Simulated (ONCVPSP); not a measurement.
# An ONCV potential for W, from input to tests

Task: generate the file, and judge it by its errors in other configurations, its logarithmic derivatives, its ghosts and its cutoff.

The numbers are computed with ONCVPSP 4.0.1.1 (patched build) (PBE, scalar-relativistic, spin-unpolarised reference atom).

### Step 1. Starting point

Typed settings, in words:

```
element                 : tungsten (W, Z = 74)
type                    : optimised norm-conserving Vanderbilt (ONCV)
frozen core             : [Kr] 4d10 4f14 5s2
valence charge          : 12
reference configuration : 5p6 5d4 6s2
partial waves           : 6s: rc 2.45 bohr, ncon 4, nbas 8, qcut 2.4 1/bohr, 2 projectors, debl 1.7 Ha; 5p: rc 1.65 bohr, ncon 4, nbas 9, qcut 10 1/bohr, 2 projectors, debl 2.4 Ha; 5d: rc 2.75 bohr, ncon 4, nbas 9, qcut 5.5 1/bohr, 2 projectors, debl 2.1 Ha
local potential         : polynomial inside 1.20 bohr (lpopt 5, dvloc0 2 Ha)
core correction         : polynomial model core, fcfact 0.25
```

An earlier all-electron run gives the scale for the radii.

All-electron outer shells of the reference configuration (PBE, scalar-relativistic, ld1.x):

```csv
shell,level (eV),outermost node (bohr),outermost maximum (bohr)
5p,-43.20,0.57,1.09
4f,-33.21,–,0.43
6s,-5.71,1.28,2.67
5d,-4.48,0.63,1.49
6p,-1.36,1.54,3.75
```

### Step 2. Generation

W.dat reads:

```
# ATOM AND REFERENCE CONFIGURATION
# atsym  z   nc   nv     iexc    psfile
  W 74.00   11    3        4      upf
#
#   n    l    f
    1    0    2.00
    2    0    2.00
    2    1    6.00
    3    0    2.00
    3    1    6.00
    3    2   10.00
    4    0    2.00
    4    1    6.00
    4    2   10.00
    4    3   14.00
    5    0    2.00
    5    1    6.00
    5    2    4.00
    6    0    2.00
#
# PSEUDOPOTENTIAL AND OPTIMIZATION
# lmax
    2
#
#   l,   rc,      ep,       ncon, nbas, qcut
    0    2.45    0.00    4    8    2.40
    1    1.65    0.00    4    9   10.00
    2    2.75    0.00    4    9    5.50
#
# LOCAL POTENTIAL
# lloc, lpopt,  rc(5),   dvloc0
    4    5    1.20    2.00
#
# VANDERBILT-KLEINMAN-BYLANDER PROJECTORs
# l, nproj, debl
    0    2    1.70
    1    2    2.40
    2    2    2.10
#
# MODEL CORE CHARGE
# icmod, fcfact, rcfact
    1    0.25    0.00
#
# LOG DERIVATIVE ANALYSIS
# epsh1, epsh2, depsh
   -3.00    5.00    0.02
#
# OUTPUT GRID
# rlmax, drl
    6.00    0.01
#
# TEST CONFIGURATIONS
# ncnf
    4
# nvcnf
#   n    l    f
    3
    5    1    6.00
    5    2    4.00
    6    0    1.00
#
    3
    5    1    6.00
    5    2    4.00
    6    0    0.00
#
    3
    5    1    6.00
    5    2    3.00
    6    0    0.00
#
    4
    5    1    6.00
    5    2    3.00
    6    0    2.00
    6    1    1.00
#
```

Run with:

```sh
oncvpsp.x < W.dat > W.out
```

Output in W.out (without the consistency checks and plot data):

```text
ONCVPSP  (Optimized Norm-Conservinng Vanderbilt PSeudopotential)
scalar-relativistic version 4.0.1.1, modified

#   n    l    f        energy (Ha)
    1    0    2.00    -2.5540165E+03
    2    0    2.00    -4.4081250E+02
    2    1    6.00    -3.8546869E+02
    3    0    2.00    -1.0152223E+02
    3    1    6.00    -8.5135760E+01
    3    2   10.00    -6.6302367E+01
    4    0    2.00    -2.0944040E+01
    4    1    6.00    -1.5570103E+01
    4    2   10.00    -8.7621447E+00
    4    3   14.00    -1.2203271E+00
    5    0    2.00    -2.9058909E+00
    5    1    6.00    -1.5876493E+00
    5    2    4.00    -1.6464925E-01
    6    0    2.00    -2.0995059E-01

Reference configufation results
  iterations    36
  all-electron total energy (Ha)   -1.61425134D+04

Begin loop to  construct optimized pseudo wave functions
and semi-local pseudopoentials for all angular momenta

   Wellstate for l =  0  n =  8
     eigenvalue =   1.4900
     asymptotic potential =   1.9900
     half-point radius =  5.1066

Calculating optimized projector #   1

 for l=   0

    Fraction of norm inside rc  0.276127
    Optimizing pswf for qcut=   2.39 a_B^-1,  ecut=   2.86 Ha
    Residual kinetic energy error=  2.07D-03 Ha

    Energy error per electron        Cutoff
         Ha          eV             Ha
         0.01000     0.27211        2.04
         0.00100     0.02721        3.82
         0.00010     0.00272       13.91
         0.00001     0.00027       25.63

Calculating optimized projector #   2

 for l=   0

    Fraction of norm inside rc  0.134753
    Optimizing pswf for qcut=   2.39 a_B^-1,  ecut=   2.86 Ha
    Residual kinetic energy error=  7.22D-02 Ha

    Energy error per electron        Cutoff
         Ha          eV             Ha
         0.01000     0.27211        4.46
         0.00100     0.02721       13.88
         0.00010     0.00272       36.50
         0.00001     0.00027       43.51

   Wellstate for l =  1  n =  7
     eigenvalue =   0.8124
     asymptotic potential =   1.3124
     half-point radius =  5.1635

Calculating optimized projector #   1

 for l=   1

    Fraction of norm inside rc  0.834536
    Optimizing pswf for qcut=   9.99 a_B^-1,  ecut=  49.92 Ha
    Residual kinetic energy error=  1.12D-08 Ha

    Energy error per electron        Cutoff
         Ha          eV             Ha
         0.01000     0.27211       20.98
         0.00100     0.02721       28.65
         0.00010     0.00272       34.72
         0.00001     0.00027       39.52

Calculating optimized projector #   2

 for l=   1

    Fraction of norm inside rc  0.047623
    Optimizing pswf for qcut=   9.99 a_B^-1,  ecut=  49.92 Ha
    Residual kinetic energy error=  1.09D-08 Ha

    Energy error per electron        Cutoff
         Ha          eV             Ha
         0.01000     0.27211        9.83
         0.00100     0.02721       25.44
         0.00010     0.00272       32.84
         0.00001     0.00027       38.54

   Wellstate for l =  2  n =  8
     eigenvalue =   1.9354
     asymptotic potential =   2.4354
     half-point radius =  5.6455

Calculating optimized projector #   1

 for l=   2

    Fraction of norm inside rc  0.803773
    Optimizing pswf for qcut=   5.50 a_B^-1,  ecut=  15.14 Ha
    Residual kinetic energy error=  1.08D-06 Ha

    Energy error per electron        Cutoff
         Ha          eV             Ha
         0.01000     0.27211        8.42
         0.00100     0.02721       10.65
         0.00010     0.00272       12.50
         0.00001     0.00027       13.82

Calculating optimized projector #   2

 for l=   2

    Fraction of norm inside rc  0.187107
    Optimizing pswf for qcut=   5.50 a_B^-1,  ecut=  15.14 Ha
    Residual kinetic energy error=  1.74D-05 Ha

    Energy error per electron        Cutoff
         Ha          eV             Ha
         0.01000     0.27211        9.51
         0.00100     0.02721       11.91
         0.00010     0.00272       13.78
         0.00001     0.00027       17.79

Construct Vanderbilt / Kleinmman-Bylander projectors

B matrix Hermiticity error, ll=   0
   1   2   -8.9352E-05

  Orthonormal projector coefficients  7.5537E+00  8.7158E-01

B matrix Hermiticity error, ll=   1
   1   2   -2.7052E-04

  Orthonormal projector coefficients  9.5765E+00  1.1256E+00

B matrix Hermiticity error, ll=   2
   1   2    1.2625E-04

  Orthonormal projector coefficients  3.9297E+00 -6.3285E-01

Model core correction analysis
  based on d2Exc/dn_idn_j

d2excae - all-electron derivatives

   -2.512124D-02   -1.423432D-02   -2.384955D-03
   -1.432646D-02   -1.612121D-02   -7.347160D-03
   -2.624548D-03   -8.228463D-03   -8.163389D-03

d2excps - pseudofunction derivatives with no core correction

   -3.863048D-02   -1.723136D-02   -2.906443D-03
   -1.732577D-02   -1.852115D-02   -8.403642D-03
   -3.151258D-03   -9.304359D-03   -8.390083D-03

rms 2nd derivative error    4.820234E-03

Polynomial model core charge

d2excps - pseudofunction derivatives with core correction

   -2.613656D-02   -1.394786D-02   -2.722353D-03
   -1.403992D-02   -1.683587D-02   -8.099936D-03
   -2.961922D-03   -8.981261D-03   -8.164646D-03

rms 2nd derivative error    5.837432E-04

Pseudoatom total energy  -45.967866

Diagnostic tests using Vanderbilt-Kleinman-Bylander pseudopotentials
  1 or more projectors used as specified by nproj input data

   l    rcore       rmatch      e in        delta e   norm test  slope test

   0   2.4514161   2.5258464  -0.2099506  -0.0000004   1.0000233   1.0000087
   0   2.4514161   2.5258464   1.4900494   0.0000002   1.0002446   1.0002446

   1   1.6517728   1.7019242  -1.5876493  -0.0000035   1.0001523   1.0001653
   1   1.6517728   1.7019242   0.8123507   0.0000296   1.0003899   1.0003899

   2   2.7629730   2.8468628  -0.1646492  -0.0000006   1.0000464   1.0000497
   2   2.7629730   2.8468628   1.9353508   0.0000115   1.0000830   1.0000830

 Testing for bound ghosts
   n   l    E NL Schr. Eq   E Basis Diag.   E Cutoff

       0                       -4.306930     43.29  WARNING - GHOST(-)
   1   0       -0.209951       -0.206294     43.29

   2   1       -1.587653       -1.587634    145.15

   3   2       -0.164650       -0.164428     58.12

 Testing for highly-localized positive-energy ghosts
       l    <radius>/rc     E Basis Diag.   E Cutoff

       0        0.863597        3.186225     43.29  WARNING - GHOST(+)

Test configuration 0

   n   l     f        eae           eps        diff
   1   0  2.0000-2554.01648257
   2   0  2.0000 -440.81249975
   2   1  6.0000 -385.46869021
   3   0  2.0000 -101.52222840
   3   1  6.0000  -85.13576036
   3   2 10.0000  -66.30236720
   4   0  2.0000  -20.94403960
   4   1  6.0000  -15.57010256
   4   2 10.0000   -8.76214472
   4   3 14.0000   -1.22032709
   5   0  2.0000   -2.90589091
   5   1  6.0000   -1.58764932   -1.58765281   -3.50D-06
   5   2  4.0000   -0.16464925   -0.16464987   -6.17D-07
   6   0  2.0000   -0.20995059   -0.20995094   -3.53D-07

    Total energies and differences
      AE_ref= -1.61425134D+04  AE_tst= -1.61425134D+04  dif=  0.00D+00
      PS_ref= -4.59678662D+01  PS_tst= -4.59678662D+01  dif= -1.49D-13
      PSP excitation error=  1.49D-13

Test configuration 1

   n   l     f        eae           eps        diff
   1   0  2.0000-2554.29339267
   2   0  2.0000 -441.08744223
   2   1  6.0000 -385.74369191
   3   0  2.0000 -101.79738334
   3   1  6.0000  -85.41091876
   3   2 10.0000  -66.57739252
   4   0  2.0000  -21.21929772
   4   1  6.0000  -15.84531711
   4   2 10.0000   -9.03722917
   4   3 14.0000   -1.49534176
   5   0  2.0000   -3.18114191
   5   1  6.0000   -1.86379527   -1.86141633    2.38D-03
   5   2  4.0000   -0.43098130   -0.43073565    2.46D-04
   6   0  1.0000   -0.44766545   -0.44816100   -4.96D-04

    Total energies and differences
      AE_ref= -1.61425134D+04  AE_tst= -1.61421869D+04  dif=  3.26D-01
      PS_ref= -4.59678662D+01  PS_tst= -4.56410736D+01  dif=  3.27D-01
      PSP excitation error= -3.31D-04

Test configuration 2

   n   l     f        eae           eps        diff
   1   0  2.0000-2554.61257383
   2   0  2.0000 -441.40399517
   2   1  6.0000 -386.06033646
   3   0  2.0000 -102.11383988
   3   1  6.0000  -85.72738216
   3   2 10.0000  -66.89373317
   4   0  2.0000  -21.53583630
   4   1  6.0000  -16.16181158
   4   2 10.0000   -9.35356450
   4   3 14.0000   -1.81143461
   5   0  2.0000   -3.49679521
   5   1  6.0000   -2.17922323   -2.17399505    5.23D-03
   5   2  4.0000   -0.73062511   -0.73014045    4.85D-04

    Total energies and differences
      AE_ref= -1.61425134D+04  AE_tst= -1.61416107D+04  dif=  9.03D-01
      PS_ref= -4.59678662D+01  PS_tst= -4.50636914D+01  dif=  9.04D-01
      PSP excitation error= -1.49D-03

Test configuration 3

   n   l     f        eae           eps        diff
   1   0  2.0000-2555.09139038
   2   0  2.0000 -441.88462466
   2   1  6.0000 -386.54100199
   3   0  2.0000 -102.59157382
   3   1  6.0000  -86.20512918
   3   2 10.0000  -67.37199265
   4   0  2.0000  -22.01305344
   4   1  6.0000  -16.63916079
   4   2 10.0000   -9.83111873
   4   3 14.0000   -2.28795387
   5   0  2.0000   -3.96754052
   5   1  6.0000   -2.63955155   -2.63478121    4.77D-03
   5   2  3.0000   -1.14320517   -1.14099178    2.21D-03

    Total energies and differences
      AE_ref= -1.61425134D+04  AE_tst= -1.61406779D+04  dif=  1.84D+00
      PS_ref= -4.59678662D+01  PS_tst= -4.41320169D+01  dif=  1.84D+00
      PSP excitation error= -3.84D-04

Test configuration 4

   n   l     f        eae           eps        diff
   1   0  2.0000-2554.16206692
   2   0  2.0000 -440.96142457
   2   1  6.0000 -385.61749166
   3   0  2.0000 -101.66990286
   3   1  6.0000  -85.28342812
   3   2 10.0000  -66.45040927
   4   0  2.0000  -21.09160970
   4   1  6.0000  -15.71779604
   4   2 10.0000   -8.91010159
   4   3 14.0000   -1.36796813
   5   0  2.0000   -3.05114285
   5   1  6.0000   -1.72616521   -1.72706676   -9.02D-04
   5   2  3.0000   -0.26936870   -0.26879690    5.72D-04
   6   0  2.0000   -0.27238785   -0.27195019    4.38D-04
   6   1  1.0000   -0.08749148   -0.08764720   -1.56D-04

    Total energies and differences
      AE_ref= -1.61425134D+04  AE_tst= -1.61423657D+04  dif=  1.48D-01
      PS_ref= -4.59678662D+01  PS_tst= -4.58206092D+01  dif=  1.47D-01
      PSP excitation error=  3.98D-04
```

Wall time 5.3 s (1 thread of Intel Xeon Platinum 8488C, shared host).

Partial waves on a coarse radial grid (AE all-electron, PS pseudo):

```tsv
r (bohr)	5p AE	5p PS	5d AE	5d PS
0.138	0.3556	0.0222	0.1959	0.0027
0.275	-0.2711	0.0953	-0.1889	0.0207
0.413	-0.5117	0.2320	-0.3199	0.0653
0.550	-0.0851	0.4259	-0.1517	0.1404
0.688	0.4392	0.6480	0.1041	0.2434
0.825	0.8070	0.8461	0.3350	0.3626
0.963	0.9950	0.9786	0.5115	0.4855
1.100	1.0417	1.0237	0.6294	0.5957
1.238	0.9988	0.9907	0.7001	0.6827
1.375	0.9076	0.9057	0.7337	0.7388
1.513	0.7952	0.7950	0.7414	0.7638
1.650	0.6804	0.6803	0.7311	0.7612
1.788	0.5713	0.5712	0.7088	0.7381
1.925	0.4742	0.4741	0.6795	0.7023
2.062	0.3898	0.3897	0.6461	0.6606
2.200	0.3176	0.3175	0.6104	0.6178
2.338	0.2572	0.2572	0.5741	0.5768
2.475	0.2078	0.2077	0.5383	0.5389
2.613	0.1669	0.1669	0.5032	0.5032
2.750	0.1339	0.1339	0.4695	0.4695
2.888	0.1070	0.1069	0.4371	0.4371
3.025	0.0854	0.0854	0.4066	0.4066
3.162	0.0680	0.0680	0.3776	0.3776
3.300	0.0540	0.0540	0.3502	0.3502
3.438	0.0429	0.0428	0.3244	0.3244
3.575	0.0340	0.0340	0.3004	0.3004
```

Densities times 4π (e/bohr³); a dash where the program caps the true core:

```tsv
r (bohr)	pseudo valence	true core	model core
0.138	0.1603	–	17.62
0.413	1.999	–	16.59
0.688	5.837	–	12.77
0.963	7.246	11.92	7.154
1.238	5.119	2.805	2.667
1.513	2.767	0.7175	0.7175
1.788	1.416	0.1852	0.1852
2.062	0.7655	0.04868	0.04868
2.338	0.4535	0.01298	0.01298
2.613	0.2912	0.003595	0.003595
2.888	0.1941	0.001033	0.001033
3.162	0.1312	0.00031	0.00031
3.438	0.08862	9.573e-05	9.573e-05
```

### Step 3. The configuration tests of the same run

The tests as a table, with energies relative to 5p6 5d4 6s2.

```csv
valence configuration,charge,ΔE all-electron (eV),error AE − PS (meV)
5p6 5d4 6s1,+1,8.883,-9.0
5p6 5d4 6s0,+2,24.563,-41
5p6 5d3 6s0,+3,49.946,-10
5p6 5d3 6s2 6p1,0,4.018,+11
```

### Step 4. Scattering by logarithmic derivatives

Taken from the files of the generation run. The phase is arctan(r·R′/R) of the radial function R, unwrapped, with energies in Ha. A pole is an energy at which the radial function vanishes at the test radius. The pseudo phase is shifted by a multiple of π to meet the all-electron one at the reference energy. Levels narrower than the energy grid can be missing from the poles. The last column is the largest difference on the grid between −0.5 and +0.5 Ha.

```tsv
channel	radius (bohr)	reference (Ha)	poles AE	poles PS	window around the reference with phases within 0.05 rad (Ha)	largest difference near zero (rad)
s	2.48	-0.21	-2.89, 1.43	1.43, 3.18	-2.7 to 2.5	0.001
p	1.67	-1.59	-0.62	-0.62	the whole range	0.000
d	2.80	-0.16	0.07, 2.83	0.07, 2.84	below 4.2	0.001
```

Phases (rad) along the scan:

```tsv
E (Ha)	d AE	d PS	s AE	s PS
-2.98	1.397	1.397	1.156	-1.791
-2.54	1.379	1.379	-1.795	-1.820
-2.10	1.355	1.355	-1.850	-1.862
-1.66	1.318	1.318	-1.920	-1.928
-1.22	1.254	1.254	-2.048	-2.054
-0.78	1.097	1.098	-2.368	-2.372
-0.34	-0.152	-0.150	-3.384	-3.384
0.10	-1.601	-1.601	-4.248	-4.248
0.54	-1.927	-1.925	-4.516	-4.516
0.98	-2.892	-2.881	-4.635	-4.636
1.42	-4.255	-4.253	-4.710	-4.710
1.86	-4.529	-4.529	-4.773	-4.774
2.30	-4.635	-4.635	-4.840	-4.852
2.74	-4.701	-4.700	-4.939	-5.130
3.18	-4.757	-4.754	-5.156	-7.851
3.62	-4.823	-4.814	-6.063	-8.046
4.06	-4.940	-4.908	-7.304	-8.305
4.50	-5.379	-5.159	-7.589	-9.332
4.94	-7.244	-6.653	-7.695	-10.470
```

### Step 5. Convergence and ghost test

From the same output: the cutoffs (Ha) at which the residual kinetic energy of the hardest occupied pseudo-wave falls to 1 and 0.1 mHa per electron are 29 Ha and 35 Ha.

The program's own ghost test: GHOST(-) flagged for s at -117.2 eV; GHOST(+) flagged for s at 86.7 eV.

Cutoff (Ha) at which the first wave of each channel reaches a given error (Ha per electron):

```tsv
error	s	p	d
1.0e-02	2.0	21.0	8.4
3.2e-03	2.6	25.2	9.6
1.0e-03	3.8	28.7	10.7
3.2e-04	7.1	32.0	11.6
1.0e-04	13.9	34.7	12.5
3.2e-05	22.7	37.3	13.2
1.0e-05	25.6	39.5	13.8
```

### Step 6. Results

| quantity | value |
| --- | --- |
| cutoffs for 1 and 0.1 mHa per electron, occupied waves | 29 Ha and 35 Ha |
| bound ghosts | s at -117.20 eV |
| GHOST(+) flags | s at 87 eV |
| largest test error (AE − PS) | -41 meV, for 5p6 5d4 6s0 |
| largest phase difference near zero energy, channels read | 0.001 rad |
| rms error of d²Exc/dn², without and with the model core | 4.82 and 0.58 mHa |

What this shows: It has a bound ghost (s), a state that the atom doesn't have, and that rules the file out. By total energies transferability is fair: the largest error is 41 meV on 24.6 eV, for 5p6 5d4 6s0. The potential is of middling hardness: the looser tolerance needs 29 Ha. At the looser tolerance the 5p wave is the slowest; 5d needs 11 Ha. Near zero energy the phases of the channels with partial waves agree within 0.001 rad. The program also flags highly localised states, GHOST(+) (s). These are tests on the free atom; a crystal test is still owed.
